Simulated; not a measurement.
**Be3Cd2Te: a trial structure relaxed**

The task: take a trial cell of Be3Cd2Te to zero force and stress.

Method: DFT PBE, scalar-relativistic, plane waves, PAW.

## Step 1: The system as given

Symmetry: P4/mmm, No. 123, tetragonal system. Conventional cell: a = 3.788 Å, b = 3.788 Å, c = 7.100 Å, α = 90.00°, β = 90.00°, γ = 90.00°. Around Be (site symmetry 4/mmm) lie 4 Be at 2.68 Å. Be (site symmetry 4/mmm) has 2 Cd at 1.74 Å as nearest neighbours. Be (site symmetry 4/mmm) is surrounded by 2 Cd at 1.81 Å. Cd (site symmetry 4mm) has 2 Be at 1.74 to 1.81 Å as nearest neighbours. Around Te (site symmetry 4/mmm) lie 4 Be at 2.68 Å.

As a file:

```cif
data_structure
_symmetry_space_group_name_H-M 'P 1'
_symmetry_Int_Tables_number 1
_cell_length_a 3.7884
_cell_length_b 3.7884
_cell_length_c 7.0996
_cell_angle_alpha 90.000
_cell_angle_beta 90.000
_cell_angle_gamma 90.000
_cell_volume 101.89
loop_
_atom_site_label
_atom_site_type_symbol
_atom_site_fract_x
_atom_site_fract_y
_atom_site_fract_z
_atom_site_occupancy
Be1 Be 0.00000 0.00000 0.00000 1
Be2 Be 0.50000 0.50000 0.50000 1
Be3 Be 0.50000 0.50000 0.00000 1
Cd1 Cd 0.50000 0.50000 0.25450 1
Cd2 Cd 0.50000 0.50000 0.74550 1
Te1 Te 0.00000 0.00000 0.50000 1
```

Recipe of the guess: random cell by space group and Wyckoff sites (P4/mmm, No. 123). Its size is a rough estimate.

## Step 2: Probe: one point on a coarse mesh

input.yaml reads:

```yaml
crystal:
  lattice:
    - [3.78836891, 0.0, 0.0]
    - [0.0, 3.78836891, 0.0]
    - [0.0, 0.0, 7.09962423]
  atoms:
    - { symbol: Be, position: [0.0, 0.0, 0.0] }
    - { symbol: Be, position: [0.5, 0.5, 0.5] }
    - { symbol: Be, position: [0.5, 0.5, 0.0] }
    - { symbol: Cd, position: [0.5, 0.5, 0.25450209] }
    - { symbol: Cd, position: [0.5, 0.5, 0.74549791] }
    - { symbol: Te, position: [0.0, 0.0, 0.5] }
basis:
  ecutwfc: 420
kpoints:
  mp_grid: { grid: [4, 4, 4] }
hamiltonian:
  xc: pbe
scf:
  occupations: { method: gaussian, width: 0.1 }
  lower_state_search: "off"
output:
  forces: true
  stress: true
  eigenvalues: true
```

Run with:

```console
> dft run input.yaml --threads 1 --pin off --max-ram 2560MiB --backend cpu --events-out ev --progress --plain --runs-dir out
```

The log of the run (excerpt; [...] marks lines left out):

```text
Warning: RAYON_NUM_THREADS=1 ignored (pool sized by the plan → 1); use --threads N
[...]
Pseudopotentials: kind: paw
Pseudopotential: Be, paw, valence charge 2, recommended cutoff 420 eV (normal), Be.paw
Pseudopotential: Cd, paw, valence charge 20, recommended cutoff 420 eV (normal), Cd.paw
Pseudopotential: Te, paw, valence charge 16, recommended cutoff 420 eV (normal), Te.paw
Functional definition: PBE
[...]
Crystal: 6 atoms, lattice volume = 101.892 Å³
Basis set: ecut = 420 eV, 2015 PW (Γ), exchange–correlation on 54×54×96 points (8 copies of the dense FFT grid, shifted against one another)
Bands: 38, of which v1, the nominal top of the filled ones, is band 31 counted from 1 (30 counted from 0)
[...]
SCF converged after 8 iterations
Free energy (F): -23754.153067 eV
[...]
E sigma→0 (E₀):  -23754.141508 eV
Entropy (-TS):   -0.023119 eV (-3.853 meV/atom)
Fermi energy:    11.326937 eV
[...]
--- Forces (eV/Å), atoms counted from 1 ---
  atom   1  Be    -0.00000000     0.00000000     0.00000000
  atom   2  Be     0.00000000    -0.00000000     0.00000000
  atom   3  Be     0.00000000    -0.00000000     0.00000000
  atom   4  Cd     0.00000000     0.00000000    -2.85186235
  atom   5  Cd     0.00000000     0.00000000     2.85186235
  atom   6  Te    -0.00000000     0.00000000     0.00000000
[...]
--- Stress (GPa, compression-positive) ---
       -2.377428       0.000000       0.000000
        0.000000      -2.377428       0.000000
        0.000000       0.000000     109.469989
  P = ⅓ Tr σ = 34.9050 GPa (349.050 kbar)
--- Band table (eV; the first three rows and the last of 18) ---
[...]
```

It took 9.1 s on 1 thread of Intel Xeon at 2.50GHz (Skylake/Cascade Lake), shared host; peak memory 0.4 GiB.

From the probe: pressure 34.9 GPa, largest force 2.85 eV/Å, gap on this mesh none (metal). A guess like this is first relaxed loosely on the coarse mesh.

[end of part 1 of 3]
